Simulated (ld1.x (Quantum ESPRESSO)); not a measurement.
**A PAW potential for europium, from input to tests**

Do these settings give a usable potential? It is generated, then checked for transferability, scattering, ghosts and hardness.

Program: ld1.x (Quantum ESPRESSO) 7.5. Reference atom: LDA (PW92), scalar-relativistic, spherical and spin-unpolarised. All values are calculated.

### Step 1. Starting point

The settings as typed:

```json
{"element": "europium (Eu, Z = 63)", "type": "PAW", "frozen core": "[Kr] 4d10", "valence charge": "17", "reference configuration": "4f7 5s2 5p6 5d0 6s0 6p0 (charge +2)", "partial waves": "5s (bound): rcut 1.75, rcutus 2.10 bohr; 6s (bound, empty): rcut 1.75, rcutus 2.10 bohr; 5p (bound): rcut 2.40, rcutus 3.15 bohr; 6p (bound, empty): rcut 2.40, rcutus 3.15 bohr; 5d (bound, empty): rcut 2.15, rcutus 2.70 bohr; 5d channel at 1.1 Ry: rcut 2.15, rcutus 2.70 bohr; 4f (bound): rcut 0.95, rcutus 1.20 bohr; 4f channel at -0.25 Ry: rcut 0.95, rcutus 1.20 bohr", "local potential": "all-electron potential smoothed inside 1.25 bohr (lloc = -2)", "core correction": "Bessel-smoothed model core inside 0.55 bohr", "augmentation charge": "BESSEL, radius 0.80 bohr"}
```

### Step 2. The generation run

File Eu.in:

```
 &input
   title='Eu', zed=63., rel=1, dft='PW', iswitch=3,
   config='[Xe] 4f7 5d0 6s0 6p0',
   nld=4, rlderiv=3.40, eminld=-6.0, emaxld=5.0, deld=0.02
 /
 &inputp
   pseudotype=3, lpaw=.true., tm=.true., lloc=-2, rcloc=1.25,
   nlcc=.true., new_core_ps=.true., rcore=0.55,
   which_augfun='BESSEL', rmatch_augfun=0.80,
   file_pseudopw='Eu.UPF', file_wfcaegen='ae.wfc', file_wfcncgen='nc.wfc', file_beta='beta', file_chi='chi', file_wfcusgen='us.wfc'
 /
8
5S  1  0   2.00   0.00  1.75  2.10  0.0
6S  2  0   0.00   0.00  1.75  2.10  0.0
5P  2  1   6.00   0.00  2.40  3.15  0.0
6P  3  1   0.00   0.00  2.40  3.15  0.0
5D  3  2   0.00   0.00  2.15  2.70  0.0
5D  3  2   0.00   1.10  2.15  2.70  0.0
4F  4  3   7.00   0.00  0.95  1.20  0.0
4F  4  3   0.00  -0.25  0.95  1.20  0.0
 &test
   configts(1)='4f7 5s2 5p6 5d0 6s0 6p0'
 /
```

Command:

```bash
ld1.x < Eu.in > Eu.out
```

What the program wrote to Eu.out (without the banner and most projector matrices):

```text
     Program LD1 v.7.5
     --------------------------- All-electron run ----------------------------

     Eu
     scalar relativistic calculation

     atomic number is 63.00
     dft =PW   lsd =0 sic =0 latt =0  beta=0.20 tr2=1.0E-14
     Exchange-correlation= PW
                           (   1   4   0   0   0   0   0)
     mesh =1261 r(mesh) = 100.16965 a.u. xmin = -7.00 dx = 0.01250
     1 Ry =  13.60569312 eV, c = 137.03599908

     n l     nl                  e(Ry)          e(Ha)          e(eV)
     1 0     1S 1( 2.00)     -3552.8313     -1776.4156    -48338.7317
     2 0     2S 1( 2.00)      -584.3298      -292.1649     -7950.2114
     2 1     2P 1( 6.00)      -520.9504      -260.4752     -7087.8911
     3 0     3S 1( 2.00)      -129.3135       -64.6567     -1759.3992
     3 1     3P 1( 6.00)      -109.5898       -54.7949     -1491.0448
     4 0     4S 1( 2.00)       -26.4278       -13.2139      -359.5684
     4 1     4P 1( 6.00)       -19.9366        -9.9683      -271.2512
     3 2     3D 1(10.00)       -83.1635       -41.5818     -1131.4971
     5 0     5S 1( 2.00)        -4.2976        -2.1488       -58.4718
     5 1     5P 1( 6.00)        -2.7538        -1.3769       -37.4672
     4 2     4D 1(10.00)       -10.8932        -5.4466      -148.2098
     4 3     4F 1( 7.00)        -1.2086        -0.6043       -16.4441
     5 2     5D 1( 0.00)        -1.0130        -0.5065       -13.7831
     6 0     6S 1( 0.00)        -1.0269        -0.5135       -13.9722
     6 1     6P 1( 0.00)        -0.7170        -0.3585        -9.7557

     final scf error:  4.9E-15 reached in  29 iterations

     Etot =  -21672.063311 Ry,  -10836.031655 Ha, -294863.442746 eV

     Ekin =   23214.206984 Ry,   11607.103492 Ha,  315845.376320 eV
     Encl =  -52780.113995 Ry,  -26390.056998 Ha, -718110.034013 eV
     Eh   =    8362.441469 Ry,    4181.220735 Ha,  113776.812387 eV
     Exc  =    -468.597769 Ry,    -234.298884 Ha,   -6375.597441 eV

     normalization and overlap integrals

     s(1S/1S) =  1.000000  <r> =   0.0223  <r2> =    0.0007  r(max) =   0.0142
     s(2S/2S) =  1.000000  <r> =   0.0952  <r2> =    0.0107  r(max) =   0.0806
     s(2P/2P) =  1.000000  <r> =   0.0839  <r2> =    0.0086  r(max) =   0.0652
     s(3S/3S) =  1.000000  <r> =   0.2498  <r2> =    0.0713  r(max) =   0.2304
     s(3P/3P) =  1.000000  <r> =   0.2482  <r2> =    0.0714  r(max) =   0.2247
     s(4S/4S) =  1.000000  <r> =   0.5664  <r2> =    0.3622  r(max) =   0.5256
     s(4P/4P) =  1.000000  <r> =   0.5998  <r2> =    0.4094  r(max) =   0.5526
     s(3D/3D) =  1.000000  <r> =   0.2260  <r2> =    0.0601  r(max) =   0.1839
     s(5S/5S) =  1.000000  <r> =   1.3776  <r2> =    2.1363  r(max) =   1.2298
     s(5P/5P) =  1.000000  <r> =   1.6167  <r2> =    2.9669  r(max) =   1.3936
     s(4D/4D) =  1.000000  <r> =   0.6547  <r2> =    0.4978  r(max) =   0.5737
     s(4F/4F) =  1.000000  <r> =   0.9538  <r2> =    1.2309  r(max) =   0.5956
     s(5D/5D) =  1.000000  <r> =   2.4943  <r2> =    7.2434  r(max) =   2.0024
     s(6S/6S) =  1.000000  <r> =   3.4656  <r2> =   13.4287  r(max) =   3.1404
     s(6P/6P) =  1.000000  <r> =   4.2679  <r2> =   20.4453  r(max) =   3.8358

     ------------------------ End of All-electron run ------------------------

     --------------------- Generating PAW atomic setup --------------------

      Generating local potential from pseudized AE potential:
      Matching radius rcloc =   1.2500
      Enforcing V''(0)=0 (lloc=-2)

      Local pseudo, rcloc= 1.261 Estimated cut-off energy=    19.89 Ry

      Computing core charge for nlcc:

       r > 0.55 : true rho core
      Core charge pseudized with two Bessel functions
      Integrated core pseudo-charge :  21.40
      Wfc-us  5S rcutus= 2.079  Estimated cut-off energy=    12.54 Ry
      Wfc-us  6S rcutus= 2.079  Estimated cut-off energy=    25.04 Ry
      Wfc-us  5P rcutus= 3.180  Estimated cut-off energy=     8.81 Ry
      Wfc-us  6P rcutus= 3.180  Estimated cut-off energy=     6.91 Ry
      Wfc-us  5D rcutus= 2.669  Estimated cut-off energy=    16.09 Ry
      Wfc-us  5D rcutus= 2.669  Estimated cut-off energy=    28.91 Ry
      Wfc-us  4F rcutus= 1.199  Estimated cut-off energy=   109.41 Ry
      Wfc-us  4F rcutus= 1.199  Estimated cut-off energy=   118.47 Ry

     Required augmentation: BESSEL   radius:    0.800000
     Suggested rho cutoff for augmentation: 239.15 Ry

     Estimated PAW energy = -625.931638 Ryd

     The PAW screened D coefficients
    11.94583     5.94596     0.00000     0.00000     0.00000     0.00000
     0.00000     0.00000
     5.94596     2.93445     0.00000     0.00000     0.00000     0.00000
     0.00000     0.00000
     0.00000     0.00000    -1.03028    -0.53385     0.00000     0.00000
     0.00000     0.00000
     0.00000     0.00000    -0.53385     0.08845     0.00000     0.00000
     0.00000     0.00000
     0.00000     0.00000     0.00000     0.00000     0.23573     0.64943
     0.00000     0.00000
     0.00000     0.00000     0.00000     0.00000     0.64943     0.75081
     0.00000     0.00000
     0.00000     0.00000     0.00000     0.00000     0.00000     0.00000
    -4.14823    -2.33631
     0.00000     0.00000     0.00000     0.00000     0.00000     0.00000
    -2.33631    -1.30307

     The PAW descreened D coefficients (US)
    -4.49563    -2.72328     0.00000     0.00000     0.00000     0.00000
     0.00000     0.00000
    -2.72328    -1.64851     0.00000     0.00000     0.00000     0.00000
     0.00000     0.00000
     0.00000     0.00000    15.64024     7.27541     0.00000     0.00000
     0.00000     0.00000
     0.00000     0.00000     7.27541     1.30525     0.00000     0.00000
     0.00000     0.00000
     0.00000     0.00000     0.00000     0.00000     1.32269    -1.76616
     0.00000     0.00000
     0.00000     0.00000     0.00000     0.00000    -1.76616    -5.88911
     0.00000     0.00000
     0.00000     0.00000     0.00000     0.00000     0.00000     0.00000
     7.27344     4.69034
     0.00000     0.00000     0.00000     0.00000     0.00000     0.00000
     4.69034     3.07054

     ------------------- End of pseudopotential generation -------------------

     [... the all-electron block is printed once more ...]


     Computing logarithmic derivative in   3.40633
     Computing logarithmic derivative in   3.40633
     Computing the partial wave expansion
     R is outside the sphere for l=    0 j= 0.00
     R is outside the sphere for l=    0 j= 0.00
     R is outside the sphere for l=    1 j= 0.00
     R is outside the sphere for l=    1 j= 0.00
     R is outside the sphere for l=    2 j= 0.00
     R is outside the sphere for l=    2 j= 0.00
     R is outside the sphere for l=    3 j= 0.00
     R is outside the sphere for l=    3 j= 0.00

     ---------------------- Testing the pseudopotential ----------------------

     Eu
     scalar relativistic calculation

     atomic number is 63.00   valence charge is 17.00
     dft = SLA  PW   NOGX NOGC   lsd =0 sic =0 latt =0  beta=0.20 tr2=1.0E-14
     mesh =1261 r(mesh) = 100.16965 xmin = -7.00 dx = 0.01250

     n l     nl             e AE (Ry)        e PS (Ry)    De AE-PS (Ry)
     4 3     4F   1( 7.00)       -1.20862       -1.20861       -0.00001
     1 0     5S   1( 2.00)       -4.29760       -4.29759       -0.00000
     2 1     5P   1( 6.00)       -2.75379       -2.75379        0.00000
     3 2     5D   1( 0.00)       -1.01304       -1.01304        0.00000
     2 0     6S   1( 0.00)       -1.02694       -1.02695        0.00001
     3 1     6P   1( 0.00)       -0.71703       -0.71703        0.00000

     eps = 1.4E-15  iter =  7

     Etot =  -21672.063311 Ry,  -10836.031655 Ha, -294863.442746 eV
     Etotps =  -625.931576 Ry,    -312.965788 Ha,   -8516.232945 eV

     Ekin =     370.618697 Ry,     185.309349 Ha,    5042.524263 eV
     Encl =    -689.601876 Ry,    -344.800938 Ha,   -9382.511504 eV
     Ehrt =     161.649389 Ry,      80.824695 Ha,    2199.351980 eV
     Ecxc =    -468.597787 Ry,    -234.298893 Ha,   -6375.597684 eV
     (Ecc =     -65.802080 Ry,     -32.901040 Ha,    -895.282912 eV)

     ---------------------- End of pseudopotential test ----------------------
```

Wall time 2.4 s (1 thread of Neoverse-V2, shared host). (Generation and the later configuration tests together.)

Partial waves on a coarse radial grid (AE all-electron, PS pseudo):

```csv
r (bohr),6s AE,6s PS
0.158,-0.1231,-0.1963
0.315,0.0717,-0.3670
0.473,0.1991,-0.4943
0.630,0.0332,-0.5642
0.788,-0.1774,-0.5742
0.945,-0.3038,-0.5294
1.102,-0.3299,-0.4413
1.260,-0.2781,-0.3234
1.418,-0.1775,-0.1904
1.575,-0.0539,-0.0546
1.732,0.0756,0.0771
1.890,0.2002,0.2008
2.047,0.3116,0.3116
2.205,0.4072,0.4072
2.362,0.4847,0.4847
2.520,0.5450,0.5450
2.678,0.5886,0.5886
2.835,0.6169,0.6169
2.992,0.6320,0.6320
3.150,0.6358,0.6358
3.308,0.6302,0.6302
3.465,0.6169,0.6169
3.622,0.5976,0.5976
3.780,0.5736,0.5736
3.938,0.5462,0.5462
4.095,0.5168,0.5168
```

### Step 3. Transferability test

File Eu.test.in:

```
 &input
   title='Eu', zed=63., rel=1, dft='PW', iswitch=2,
   config='[Xe] 4f7 5d0 6s0 6p0'
 /
 &test
   file_pseudo='Eu.UPF', nconf=10,
   configts(1)='4f7 5s2 5p6 5d0 6s0 6p0',
   configts(2)='4f7 5s2 5p6 5d0 6s2 6p0',
   configts(3)='4f7 5s2 5p6 5d0 6s1 6p0',
   configts(4)='4f6 5s2 5p6 5d0 6s0 6p0',
   configts(5)='4f5 5s2 5p6 5d0 6s0 6p0',
   configts(6)='4f8 5s2 5p6 5d0 6s0 6p0',
   configts(7)='4f6 5s2 5p6 5d1 6s2 6p0',
   configts(8)='4f7 5s2 5p6 5d0.5 6s1.5 6p0',
   configts(9)='4f7 5s2 5p6 5d0 6s0 6p0', lsdts(9)=1,
   configts(10)='4f7 5s2 5p6 5d0 6s2 6p0', lsdts(10)=1
 /
```

Command:

```bash
ld1.x < Eu.test.in > Eu.test.out
```

Eu.test.out, the pseudopotential blocks, each with the warnings that came before it:

```text
     ---------------------- Testing the pseudopotential ----------------------

     Eu
     scalar relativistic calculation

     atomic number is 63.00   valence charge is 17.00
     dft =SLA  PW   NOGX NOGC   lsd =0 sic =0 latt =0  beta=0.20 tr2=1.0E-14
     mesh =1261 r(mesh) = 100.16965 xmin = -7.00 dx = 0.01250

     n l     nl             e AE (Ry)        e PS (Ry)    De AE-PS (Ry)
     4 3     4F   1( 7.00)       -1.20862       -1.20861       -0.00001
     1 0     5S   1( 2.00)       -4.29760       -4.29759       -0.00000
     2 1     5P   1( 6.00)       -2.75379       -2.75379        0.00000
     3 2     5D   1( 0.00)       -1.01304       -1.01304        0.00000
     2 0     6S   1( 0.00)       -1.02694       -1.02695        0.00001
     3 1     6P   1( 0.00)       -0.71703       -0.71703        0.00000

     eps = 9.8E-15  iter =  6

     Etot =  -21672.063311 Ry,  -10836.031655 Ha, -294863.442746 eV
     Etotps =  -625.931577 Ry,    -312.965788 Ha,   -8516.232950 eV

     Ekin =     370.618695 Ry,     185.309348 Ha,    5042.524235 eV
     Encl =    -689.601874 Ry,    -344.800937 Ha,   -9382.511474 eV
     Ehrt =     161.649388 Ry,      80.824694 Ha,    2199.351970 eV
     Ecxc =    -468.597786 Ry,    -234.298893 Ha,   -6375.597680 eV
     (Ecc =     -65.802080 Ry,     -32.901040 Ha,    -895.282912 eV)

     ---------------------- End of pseudopotential test ----------------------

     Warning: n=1, l=0 expected 0 nodes, found 1
     Warning: n=2, l=0 expected 1 nodes, found 2
     Warning: n=2, l=1 expected 0 nodes, found 1
     ---------------------- Testing the pseudopotential ----------------------

     Eu
     [...]
     n l     nl             e AE (Ry)        e PS (Ry)    De AE-PS (Ry)
     4 3     4F   1( 7.00)       -0.21445       -0.21224       -0.00221
     1 0     5S   1( 2.00)       -3.29236       -3.29254        0.00018
     2 1     5P   1( 6.00)       -1.75480       -1.75496        0.00016
     3 2     5D   1( 0.00)       -0.12587       -0.12599        0.00012
     2 0     6S   1( 2.00)       -0.27670       -0.27708        0.00039
     3 1     6P   1( 0.00)       -0.09140       -0.09144        0.00004

     eps = 7.1E-15  iter = 63

     Etot =  -21673.361122 Ry,  -10836.680561 Ha, -294881.100369 eV
     Etotps =  -627.230394 Ry,    -313.615197 Ha,   -8533.904263 eV
     dEtot_ae =      -1.297811 Ry
     dEtot_ps =      -1.298818 Ry,   Delta E=       0.001006 Ry

     [...]
     ---------------------- End of pseudopotential test ----------------------

     ---------------------- Testing the pseudopotential ----------------------

     Eu
     [...]
     n l     nl             e AE (Ry)        e PS (Ry)    De AE-PS (Ry)
     4 3     4F   1( 7.00)       -0.67492       -0.67386       -0.00106
     1 0     5S   1( 2.00)       -3.75757       -3.75848        0.00090
     2 1     5P   1( 6.00)       -2.21828       -2.21775       -0.00053
     3 2     5D   1( 0.00)       -0.54173       -0.54208        0.00035
     2 0     6S   1( 1.00)       -0.64583       -0.64620        0.00037
     3 1     6P   1( 0.00)       -0.40275       -0.40277        0.00002

     eps = 5.2E-15  iter = 31

     Etot =  -21672.903842 Ry,  -10836.451921 Ha, -294874.878758 eV
     Etotps =  -626.772595 Ry,    -313.386297 Ha,   -8527.675582 eV
     dEtot_ae =      -0.840531 Ry
     dEtot_ps =      -0.841018 Ry,   Delta E=       0.000486 Ry

     [...]
     ---------------------- End of pseudopotential test ----------------------

     ---------------------- Testing the pseudopotential ----------------------

     Eu
     [...]
     n l     nl             e AE (Ry)        e PS (Ry)    De AE-PS (Ry)
     4 3     4F   1( 6.00)       -2.45740       -2.49099        0.03359  !
     1 0     5S   1( 2.00)       -5.37552       -5.38403        0.00851  !
     2 1     5P   1( 6.00)       -3.75936       -3.77209        0.01272  !
     3 2     5D   1( 0.00)       -1.82003       -1.81768       -0.00234
     2 0     6S   1( 0.00)       -1.63385       -1.63390        0.00005
     3 1     6P   1( 0.00)       -1.23703       -1.23404       -0.00298

     eps = 4.4E-15  iter = 27

     Etot =  -21670.246432 Ry,  -10835.123216 Ha, -294838.722857 eV
     Etotps =  -624.104853 Ry,    -312.052426 Ha,   -8491.379100 eV
     dEtot_ae =       1.816878 Ry
     dEtot_ps =       1.826724 Ry,   Delta E=      -0.009846 Ry

     [...]
     ---------------------- End of pseudopotential test ----------------------

     Warning: n=4, l=3 expected 0 nodes, found 1
     ---------------------- Testing the pseudopotential ----------------------

     Eu
     [...]
     n l     nl             e AE (Ry)        e PS (Ry)    De AE-PS (Ry)
     4 3     4F   1( 5.00)       -3.90499       -4.01852        0.11353  !
     1 0     5S   1( 2.00)       -6.56927       -6.62504        0.05578  !
     2 1     5P   1( 6.00)       -4.87100       -4.89650        0.02550  !
     3 2     5D   1( 0.00)       -2.74126       -2.76489        0.02363  !
     2 0     6S   1( 0.00)       -2.31948       -2.33502        0.01554  !
     3 1     6P   1( 0.00)       -1.84239       -1.85868        0.01629  !

     eps = 3.6E-16  iter = 32

     Etot =  -21667.076807 Ry,  -10833.538404 Ha, -294795.597915 eV
     Etotps =  -620.868235 Ry,    -310.434117 Ha,   -8447.342670 eV
     dEtot_ae =       4.986503 Ry
     dEtot_ps =       5.063342 Ry,   Delta E=      -0.076839 Ry

     [...]
     ---------------------- End of pseudopotential test ----------------------
```

5 tests gave no usable energy difference (4f8 5s2 5p6 5d0 6s0 6p0; 4f6 5s2 5p6 5d1 6s2 6p0; 4f7 5s2 5p6 5d0.5 6s1.5 6p0); the test run stopped with "negative rho".

The tests as a table, with energies relative to 4f7 5s2 5p6 5d0 6s0 6p0. A star marks tests that logged a warning.

| valence configuration | charge | ΔE all-electron (eV) | error AE − PS (meV) |
| --- | --- | --- | --- |
| 4f7 5s2 5p6 5d0 6s2 6p0 * | 0 | -17.658 | +14 |
| 4f7 5s2 5p6 5d0 6s1 6p0 | +1 | -11.436 | +6.6 |
| 4f6 5s2 5p6 5d0 6s0 6p0 | +3 | 24.720 | -134 |
| 4f5 5s2 5p6 5d0 6s0 6p0 * | +4 | 67.845 | -1045 |

### Step 4. Does it scatter like the atom?

Taken from the files of the generation run. The phase is arctan(r·u′/u) with u = r·R, unwrapped, with energies in Ry. A pole is an energy at which the radial function vanishes at the test radius. The pseudo phase is shifted by a multiple of π to meet the all-electron one at the reference energy. Levels narrower than the energy grid can be missing from the poles. Left out: s, d, where the overlap operator is not positive , so their phases aren't trusted. 

```tsv
channel	radius (bohr)	reference (Ry)	poles AE	poles PS	window around the reference with phases within 0.05 rad (Ry)	largest difference near zero (rad)
p	3.41	-0.72	-2.70, 1.39	-2.70, 0.95, 3.67	below 0.8	0.048
f	3.41	-1.21	-1.19, 1.61	-1.19, 1.61	the whole range	0.000
```

Phases (rad) along the scan:

| E (Ry) | p AE | p PS | f AE | f PS |
| --- | --- | --- | --- | --- |
| -6.00 | 1.434 | 1.433 | 1.447 | 1.447 |
| -5.48 | 1.425 | 1.425 | 1.441 | 1.441 |
| -4.96 | 1.414 | 1.414 | 1.434 | 1.434 |
| -4.44 | 1.400 | 1.399 | 1.425 | 1.425 |
| -3.92 | 1.380 | 1.379 | 1.415 | 1.415 |
| -3.40 | 1.345 | 1.343 | 1.403 | 1.403 |
| -2.88 | 1.065 | 1.061 | 1.386 | 1.386 |
| -2.36 | -1.764 | -1.765 | 1.363 | 1.363 |
| -1.84 | -1.851 | -1.853 | 1.328 | 1.328 |
| -1.32 | -1.979 | -1.981 | 1.214 | 1.214 |
| -0.80 | -2.360 | -2.360 | -1.912 | -1.912 |
| -0.28 | -3.801 | -3.821 | -2.147 | -2.147 |
| 0.24 | -4.444 | -4.474 | -3.267 | -3.267 |
| 0.76 | -4.616 | -4.663 | -4.400 | -4.400 |
| 1.28 | -4.699 | -4.802 | -4.638 | -4.638 |
| 1.80 | -4.757 | -5.252 | -4.747 | -4.747 |
| 2.32 | -4.813 | -7.554 | -4.841 | -4.841 |
| 2.84 | -4.885 | -7.758 | -4.990 | -4.991 |
| 3.36 | -5.023 | -7.826 | -5.604 | -5.610 |
| 3.88 | -5.527 | -7.870 | -7.354 | -7.356 |
| 4.40 | -7.172 | -7.908 | -7.665 | -7.665 |
| 4.92 | -7.592 | -7.950 | -7.763 | -7.763 |

### Step 5. Plane-wave convergence, by spherical Bessel functions

A separate test, outside the generator: the pseudo-atom's Hamiltonian at the reference potential is diagonalised in spherical Bessel functions j_l(qr) that vanish at 20 bohr, with q² up to the cutoff.

No cutoffs are read. The overlap operator is not positive in s, d (lowest eigenvalue -0.223), so the test is not defined there. The ghost test is not conclusive.

### Step 6. Outcome

| quantity | value |
| --- | --- |
| cutoffs | not determined |
| bound ghosts | not determined |
| largest test error (AE − PS) | -1045 meV, for 4f5 5s2 5p6 5d0 6s0 6p0 (one of 2 tests with a warning) (5 tests unsolved) |
| largest phase difference near zero energy, channels read | 0.048 rad |
| lowest eigenvalue of the overlap (Bessel basis) | -0.223 (s) |

In words: The overlap operator is not positive definite in s, d, so a plane-wave run would break down once the basis is large enough. The worst unpolarised test, 4f5 5s2 5p6 5d0 6s0 6p0, is off by 1045 meV on 67.8 eV; by total energies transferability rates as poor. That test lies far up in energy; among those under 40 eV, nearer to bonding, the largest error is 134 meV. The test run broke off, so later configurations gave nothing; the verdict rests on few tests. No cutoffs are read. Ghosts could not be judged. Of the channels read, p scatters worst near zero energy, by up to 0.05 rad. All of this concerns the isolated atom, not yet a solid.
